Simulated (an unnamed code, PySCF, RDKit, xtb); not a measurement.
**Solving C2OSi, step by step**

Only the formula C2OSi is given. Aim: find the structure of lowest free energy at 298.15 K, then its properties.

Plan: many cheap relaxations first (GFN2-xTB), then density-functional screening, relaxation at PBE0-D3(BJ)/def2-SVP, vibrations and a final energy. The numbers are computed, not measured.

4 further runs of the same task are left out: 4 set aside as unsound or not needed.

### Step 1. Drawing up candidates

A program enumerates the bonding patterns with one Lewis structure each (two rings at most, one unusual centre or charged pair), with their diastereomers. O–O, O–halogen and N–halogen bonds and N–N–N chains are not drawn. That gives 6 candidates.

| label | SMILES | spin |
| --- | --- | --- |
| c021 | O=C=C=[Si] | singlet |
| c075 | O=C=C=[Si] | triplet |
| c513 | [C+]#[Si-]=C=O | singlet |
| c596 | [C]=C=[Si]=O | singlet |
| c737 | [C]=C=[Si]=O | triplet |
| c952 | O1C2=[Si]=C12 | singlet |

Candidates are built by distance geometry, with a force field where one applies, in up to four conformers (letters a to d). 10 starts with atoms placed at random are added, to find patterns that the rules miss.

**Question.** With final energies at CCSD(T)/def2-TZVPP, which structure will this search put lowest in free energy, and by what margin?

| quantity | value |
| --- | --- |
| lowest structure found | O=C=C=[Si], singlet, C∞v |
| next finalist | [C]=C=[Si]=O, singlet, 50.4 kcal/mol higher in G |
| share at equilibrium, among the finalists | 100.0 % |
| harmonic wavenumbers, lowest and highest (PBE0-D3(BJ)/def2-SVP) | 138 and 2292 cm⁻¹ |
| rotational constants, same geometry | 0.0864 cm⁻¹ |
| dipole moment (PBE0/def2-TZVPD) | 2.19 D |
| HOMO energy (PBE0/def2-TZVPD) | -7.71 eV |
| LUMO energy (PBE0/def2-TZVPD) | -2.69 eV |
| HOMO–LUMO gap (PBE0/def2-TZVPD) | 5.02 eV |
| lowest excitation (TD-CAM-B3LYP/def2-SVPD) | 3.22 eV (f = 0.000) |
| lowest triplet excitation, same level, Tamm-Dancoff | 2.74 eV |
| vertical ionisation energy | 9.77 eV |
| vertical electron affinity | 0.83 eV |
| vertical triplet less singlet | +2.72 eV |

The search ends on `O=C=C=[Si]`. Among the finalists first place is clear (50.4 kcal/mol); structures outside the list aren't covered. GFN2-xTB, HF/STO-3G, r2SCAN-D4/def2-SVP, PBE0-D3(BJ)/def2-SVP, HF/def2-TZVPP and MP2/def2-TZVPP already put its bonding pattern lowest among the structures in one piece. A large T1 diagnostic among the finalists warns that one reference determinant may not suffice. It concerns: the winner; the finalist [C]=C=[Si]=O (singlet). The search is not exhaustive (a finite list of starts, one conformer a finalist), so a lower isomer can't be ruled out. The lowest isomer need not be the one that is made and kept in a bottle, which depends on barriers.

One program was a development build of the unnamed code.
